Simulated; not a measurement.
# SiSn2: the cell at several levels of theory

Cell and atoms of an ordered 6-atom cell of SiSn2 on the diamond lattice (P-3m1) are relaxed in turn with PBE and r2SCAN. This is a trial cell built on a prototype, not taken from a measured structure, and it needn't be the compound's ground state.

Program: an electronic-structure code. PAW datasets, plane waves, zero pressure. Values at 0 K without nuclear motion; spin polarisation is off, and the phase may be a hypothetical one.

## Step 1: The system as given

This is the cell as the run starts from it, not yet at rest; its lengths are not the crystal's.

It is trigonal, P-3m1 (No. 164); a = 4.235 Å, c = 10.373 Å in the conventional setting, 26.85 Å³ an atom. Near Si stand 4 Sn at 2.59 Å; near Sn stand 3 Si at 2.59 Å and 1 Sn at 2.59 Å; near Sn stand 3 Sn at 2.59 Å and 1 Si at 2.59 Å.

The structure in full:

```cif
data_structure
_symmetry_space_group_name_H-M 'P-3m1'
_symmetry_Int_Tables_number 164
_cell_length_a 4.2349
_cell_length_b 4.2349
_cell_length_c 10.3733
_cell_angle_alpha 90.000
_cell_angle_beta 90.000
_cell_angle_gamma 120.000
_cell_volume 161.11
loop_
_atom_site_label
_atom_site_type_symbol
_atom_site_symmetry_multiplicity
_atom_site_Wyckoff_symbol
_atom_site_fract_x
_atom_site_fract_y
_atom_site_fract_z
_atom_site_occupancy
Si1 Si 2 d 0.33333 0.66667 0.70833 1
Sn1 Sn 2 c 0.00000 0.00000 0.37500 1
Sn2 Sn 2 d 0.66667 0.33333 0.04167 1
```

## Step 2: PBE: cell and atoms

Input file input.yaml:

```yaml
crystal:
  lattice:
    - [4.2348955997, 0.0, 0.0]
    - [-2.1174477999, 3.6675271718, 0.0]
    - [0.0, 0.0, 10.3733333333]
  atoms:
    - { symbol: Si, position: [0.3333333333, 0.6666666667, 0.7083333333] }
    - { symbol: Sn, position: [0.0, 0.0, 0.375] }
    - { symbol: Sn, position: [0.6666666667, 0.3333333333, 0.0416666667] }
    - { symbol: Sn, position: [0.0, 0.0, 0.625] }
    - { symbol: Si, position: [0.6666666667, 0.3333333333, 0.2916666667] }
    - { symbol: Sn, position: [0.3333333333, 0.6666666667, 0.9583333333] }
kpoints:
  mp_grid: { grid: [6, 6, 2] }
hamiltonian:
  xc: pbe
scf:
  occupations: { method: fermi_dirac, width: 0.02 }
relax:
  f_tol: 0.005
  cell: {}
```

Command:

```bash
> dft run input.yaml --threads 4 --pin off --max-ram 6451MiB --backend cpu --events-out ev --progress --plain --runs-dir out
```

Log, shortened:

```text
Warning: RAYON_NUM_THREADS=4 ignored (pool sized by the plan → 4); use --threads N
[...]
Pseudopotentials: kind: paw
Pseudopotential: Si, paw, valence charge 4, recommended cutoff 420 eV (normal), Si.paw
Pseudopotential: Sn, paw, valence charge 14, recommended cutoff 420 eV (normal), Sn.paw
Functional definition: PBE
[...]
Crystal: 6 atoms, lattice volume = 161.114 Å³
Basis set: ecut = 420 eV, 3185 PW (Γ), exchange–correlation on 60×60×144 points (8 copies of the dense FFT grid, shifted against one another)
Bands: 39, of which v1, the nominal top of the filled ones, is band 32 counted from 1 (31 counted from 0)
Symmetry: 12 space group operations
Space group: P-3m1 (ITA 164), of the structure as read, at distance tolerance 5.4e-5 Å
k-points: 14 of 72
[...]
SCF iter   1: F=—  HF=-25366.677033 eV  |F-HF|=—  |Δ(HF+E_count)|=         —  Δρ=1.46e-3  dr2=3.40e-2  ethr=1.77e-3  ⟨swp⟩=8.4  Hψ=2471  notcnv=0
[...]
relax step   1: F+E_penalty+E_count = -25366.67325907 eV  Δ(F+E_penalty+E_count) = +0.000e0 eV  max|allowed force component| = 1.871e0 eV/Å  Δτ_max = 0.0000 Å  P = +9.652 GPa  Ω = 161.114 Å³  (6 SCF iters, dr2 threshold 1.00e-7 eV, accepted)
[...]
relax step   5: F+E_penalty+E_count = -25367.58744170 eV  Δ(F+E_penalty+E_count) = -6.317e-4 eV  max|allowed force component| = 2.049e-3 eV/Å  Δτ_max = 0.0069 Å  P = -0.005 GPa  Ω = 185.073 Å³  energy of the carried Pulay correction = -4.914e-3 eV  (5 SCF iters, dr2 threshold 4.35e-7 eV, accepted)
[...]
Entropy (-TS):   -0.001597 eV (-0.266 meV/atom)
Fermi energy:    7.070508 eV
[...]
--- Forces (eV/Å), atoms counted from 1 ---
  atom   1  Si    -0.00000000    -0.00000000     0.00071544
  atom   2  Sn    -0.00000000    -0.00000000     0.00207518
  atom   3  Sn     0.00000000    -0.00000000     0.00075998
  atom   4  Sn     0.00000000     0.00000000    -0.00207518
  atom   5  Si     0.00000000     0.00000000    -0.00071544
  atom   6  Sn    -0.00000000     0.00000000    -0.00075998
[...]
--- Stress (GPa, compression-positive) ---
       -0.005402      -0.000000       0.000000
       -0.000000      -0.005402      -0.000000
        0.000000      -0.000000       0.007429
  P = ⅓ Tr σ = -0.0011 GPa (-0.011 kbar)
--- Relaxed structure (5 steps of the walk, 5 accepted, 1 SCFs on fresh bases) ---
  F+E_penalty+E_count = -25367.59270200 eV   max|allowed force component| = 2.075e-3 eV/Å   (the final SCF, on the basis selected at the relaxed cell)
  cell:  # Å, volume = 185.0731 Å³
    - [4.434192813755981, 3.022610765622262e-11, -8.168987577022442e-33]
    - [-2.217096406904167, 3.8401236219759665, 2.346919557898642e-32]
    - [-1.8541238341213026e-32, 5.287006576504308e-32, 10.868846812629176]
  atoms:
    - { symbol: Si, position: [0.33333333333333326, 0.6666666666666666, 0.7071130152163749] }
    - { symbol: Sn, position: [-2.774185751287384e-33, -9.248129503536325e-34, 0.36704062420136874] }
    - { symbol: Sn, position: [0.6666666666666666, 0.33333333333333326, 0.05198688640268017] }
    - { symbol: Sn, position: [2.3349725886197268e-33, 4.405260425894964e-34, 0.6329593757986312] }
    - { symbol: Si, position: [0.6666666666666666, 0.33333333333333326, 0.292886984783625] }
    - { symbol: Sn, position: [0.33333333333333326, 0.6666666666666666, 0.9480131135973199] }
```

It took 15 s on 4 threads of Arm Neoverse N1, shared host; peak memory 0.55 GiB.

Ionic steps:

| step | energy change (meV/atom) | largest force (eV/Å) | pressure (GPa) | volume (Å³/atom) |
| --- | --- | --- | --- | --- |
| 1 | 0.0 | 1.8714 | 9.65 | 26.852 |
| 2 | -134.7 | 0.8823 | 0.07 | 30.877 |
| 3 | -150.8 | 0.2552 | -0.09 | 30.925 |
| 4 | -152.3 | 0.0834 | 0.00 | 30.849 |
| 5 | -152.4 | 0.0020 | -0.01 | 30.846 |
| 6 | -153.2 | 0.0021 | 0.00 | 30.846 |

Step 6 solves the same cell on a plane-wave basis chosen anew, so the energy can jump there without a move.

The table lists every geometry solved, with passes on a fresh basis, whose energies don't compare exactly with the rows above.

```
                       before   after    change
                a (Å)   4.235   4.434   +4.71 %
                c (Å)  10.373  10.869   +4.78 %
     volume (Å³/atom)  26.852  30.846  +14.87 %
shortest distance (Å)   2.593   2.618   +0.96 %
          space group   P-3m1   P-3m1      same
```

[end of part 1 of 2]
